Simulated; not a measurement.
# YbPb: a line through an energy map

Computed with an electronic-structure code (DFT PBEsol, scalar-relativistic, plane waves, PAW, unless a step's input says otherwise).

**1. The starting structure**

Symmetry: P4/mmm, No. 123, tetragonal system. Conventional cell: a = 3.514 Å, b = 3.514 Å, c = 4.438 Å, α = 90.00°, β = 90.00°, γ = 90.00°. Yb (site symmetry 4/mmm) is surrounded by 8 Pb at 3.33 Å and 4 Yb at 3.51 Å. Pb (site symmetry 4/mmm) has 8 Yb at 3.33 Å and 4 Pb at 3.51 Å as nearest neighbours.

Coordinates:

```
CELL_PARAMETERS angstrom
3.51431 0.00000 0.00000
0.00000 3.51431 0.00000
0.00000 0.00000 4.43800
ATOMIC_POSITIONS crystal
Yb 0.00000 0.00000 0.00000
Pb 0.50000 0.50000 0.50000
```

It is the result of an earlier relaxation at this level (volume 27.41 Å³/atom; gap on the mesh: none (metal)).

**2. What is varied**

The energy is mapped over two normal modes frozen in (zone-centre modes of the cell shown).

- amplitude of mode 4 (77 cm⁻¹), largest displacement: 11 values from −0.208 to 0.208 Å
- amplitude of mode 5 (77 cm⁻¹), largest displacement: 11 values from −0.208 to 0.208 Å

Nothing else is relaxed (the cell and all other modes fixed). Energies count from the relaxed high-symmetry cell. Points are written as (first, second).

The modes come from a phonon run on the reference cell, made beforehand.

The patterns, per unit of each coordinate (Å):

```
atom      x1     y1     z1     x2      y2     z2
 Yb1   1.000  0.000  0.000  0.000   1.000  0.000
 Pb2  -0.835  0.000  0.000  0.000  -0.835  0.000
```

**3. The run at (−0.208 Å, −0.208 Å)**

Contents of input.yaml:

```yaml
crystal:
  lattice:
    - [3.5143060426, 0.0, 0.0]
    - [0.0, 3.5143060426, 0.0]
    - [0.0, 0.0, 4.4379985738]
  atoms:
    - { symbol: Yb, position: [-0.0591866495, -0.0591866495, 0.0] }
    - { symbol: Pb, position: [0.5494315642, 0.5494315642, 0.5] }
basis:
  ecutwfc: 420
kpoints:
  mp_grid: { grid: [12, 12, 10] }
hamiltonian:
  xc: pbesol
scf:
  occupations: { method: gaussian, width: 0.15 }
output:
  forces: true
  stress: true
  eigenvalues: true
```

Command:

```console
dft run input.yaml --threads 2 --pin off --max-ram 5120MiB --backend cpu --events-out ev --progress --plain --runs-dir out
```

Q: Estimate wall time and peak memory on 2 threads of Arm Neoverse V2, shared host.

About 17 s, with a peak of 0.58 GiB.
